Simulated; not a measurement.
# BH5SeSi: energies of removing a hydrogen

Wanted for BH5SeSi: energies of removing a hydrogen.

Computed with an electronic-structure code, driven from Python. Level of theory: PBE/def2-SVPD.

### 1 Starting point

Bond lengths: B1–Si2 1.891 Å, Si2–Se3 2.265 Å, B1–H4 1.125 Å, B1–H5 1.242 Å, Si2–H6 1.479 Å, Si2–H7 1.493 Å, Se3–H8 1.476 Å. Angles: B1–Si2–Se3 107.4°, B1–Si2–H6 110.6°, B1–Si2–H7 110.4°, Se3–Si2–H6 110.3°, Se3–Si2–H7 109.5°, H6–Si2–H7 108.6°, Si2–B1–H4 122.1°, Si2–B1–H5 119.9°, H4–B1–H5 118.0°, Si2–Se3–H8 91.3°.

The script holds or builds the structure itself.

### 2 The script

The input, run_bde.py:

```python
# -*- coding: utf-8 -*-
"""Cost of removing each kind of hydrogen from BH5SeSi, fragments frozen."""

import dft as az
from ase import Atoms


def single_point(molecule, charge=0, unpaired=0):
    calc = molecule.calculation().basis(gaussian="def2-SVPD").functional("PBE")
    if charge:
        calc = calc.charge(charge)
    if unpaired:
        calc = calc.spin("collinear", total=unpaired)
    report = calc.run(threads=1).report
    if report["published_state_doubts"]:
        print("  doubts:", report["published_state_doubts"])
    return report["free_energy_ev"]

def without(molecule, index):
    rest = az.Crystal.molecule()
    for i, site in enumerate(molecule.cartesian_sites):
        if i != index:
            rest = rest.atom(site.symbol, site.position_ang)
    return rest


def main():
    atoms = Atoms(["B", "Si", "Se", "H", "H", "H", "H", "H"], positions=[
        (-0.9387, 0.2922, -0.8652),
        (0.6218, 0.4052, 0.1973),
        (1.2373, -1.7096, 0.7264),
        (-1.3982, -0.695, -1.1488),
        (-1.4823, 1.3299, -1.2788),
        (0.3598, 1.185, 1.4265),
        (1.722, 1.0684, -0.5625),
        (-0.0297, -1.9332, 1.4494),
    ])
    mol = az.Crystal.molecule_from_ase(atoms)

    whole = single_point(mol, 0)
    hydrogen = single_point(az.Crystal.molecule().atom("H", (0, 0, 0)), 0, 1)
    print(f"E(molecule) = {whole:.5f} eV, E(H) = {hydrogen:.5f} eV")
    for index in [4, 6, 7]:
        radical = single_point(without(mol, index), 0, 1)
        print(f"H{index}: homolysis {(radical + hydrogen - whole):.3f} eV")


if __name__ == "__main__":
    main()
```

### 3 What the engine is handed

The engine receives this input (first run):

```yaml
crystal:
  periodic: [false, false, false]
  atoms:
    - { symbol: B, position_ang: [-0.9387, 0.2922, -0.8652] }
    - { symbol: Si, position_ang: [0.6218, 0.4052, 0.1973] }
    - { symbol: Se, position_ang: [1.2373, -1.7096, 0.7264] }
    - { symbol: H, position_ang: [-1.3982, -0.695, -1.1488] }
    - { symbol: H, position_ang: [-1.4823, 1.3299, -1.2788] }
    - { symbol: H, position_ang: [0.3598, 1.185, 1.4265] }
    - { symbol: H, position_ang: [1.722, 1.0684, -0.5625] }
    - { symbol: H, position_ang: [-0.0297, -1.9332, 1.4494] }
basis:
  gaussian:
    orbitals: def2-SVPD
hamiltonian:
  xc: pbe
```

### 4 Running it

Started as:

```console
$ python run_bde.py
```

The log of the run:

```text
E(molecule) = -73957.76386 eV, E(H) = -13.56840 eV
H4: homolysis 4.391 eV
H6: homolysis 3.551 eV
H7: homolysis 3.412 eV
```

Run time: 34 s. Hardware: 1 thread of Arm Neoverse V1, shared host; peak memory 0.35 GiB.

### 5 Inputs of later runs

The engine's inputs for some of the other runs:

Run 2, against run 1:

```diff
@@ -4,8 +4 @@
-    - { symbol: B, position_ang: [-0.9387, 0.2922, -0.8652] }
-    - { symbol: Si, position_ang: [0.6218, 0.4052, 0.1973] }
-    - { symbol: Se, position_ang: [1.2373, -1.7096, 0.7264] }
-    - { symbol: H, position_ang: [-1.3982, -0.695, -1.1488] }
-    - { symbol: H, position_ang: [-1.4823, 1.3299, -1.2788] }
-    - { symbol: H, position_ang: [0.3598, 1.185, 1.4265] }
-    - { symbol: H, position_ang: [1.722, 1.0684, -0.5625] }
-    - { symbol: H, position_ang: [-0.0297, -1.9332, 1.4494] }
+    - { symbol: H, position_ang: [0.0, 0.0, 0.0] }
@@ -16,0 +10,3 @@
+magnetization:
+  spin_polarized: true
+  initial_magnetization: 1.0
```

Run 4, against run 1:

```diff
@@ -10 +9,0 @@
-    - { symbol: H, position_ang: [1.722, 1.0684, -0.5625] }
@@ -16,0 +16,3 @@
+magnetization:
+  spin_polarized: true
+  initial_magnetization: 1.0
```

Run 5, against run 1:

```diff
@@ -11 +10,0 @@
-    - { symbol: H, position_ang: [-0.0297, -1.9332, 1.4494] }
@@ -16,0 +16,3 @@
+magnetization:
+  spin_polarized: true
+  initial_magnetization: 1.0
```

### 6 What the script built

Run 5 starts from these 7 atoms:

```xyz
7

B    -0.939    0.292   -0.865
Si    0.622    0.405    0.197
Se    1.237   -1.710    0.726
H    -1.398   -0.695   -1.149
H    -1.482    1.330   -1.279
H     0.360    1.185    1.427
H     1.722    1.068   -0.562
```

### 7 Run by run

From the records of these 5 runs:

```tsv
run	system	unpaired or total moment	energy (eV)	<S²>	SCF cycles	CPU time (s)
1	BH5SeSi	not set	-73957.7639	0.00	15	3.1
2	H	1	-13.5684	0.75	6	0.04
3	BH4SeSi	1	-73939.8045	0.75	32	8.6
4	BH4SeSi	1	-73940.6443	0.76	22	5.9
5	BH4SeSi	1	-73940.7830	0.75	54	16
```

Totals carry meaning only in balanced differences at one level of theory.

### 8 What came out

| quantity | value |
| --- | --- |
| weakest bond to hydrogen among those tried (homolysis) | H7 (counted from 0), 3.412 eV |
| runs compared | 5 |

The fragments aren't relaxed and zero-point energy is left out, so these aren't bond dissociation enthalpies. All 5 runs converged, in 6 to 54 cycles. Notes:
- The geometry is a force-field or estimated start, not a minimum of this method, and the basis set is short of its limit. All parts are taken at fixed geometry, without zero-point energy.
- The spin-orbit lowering of heavy atoms is left out.
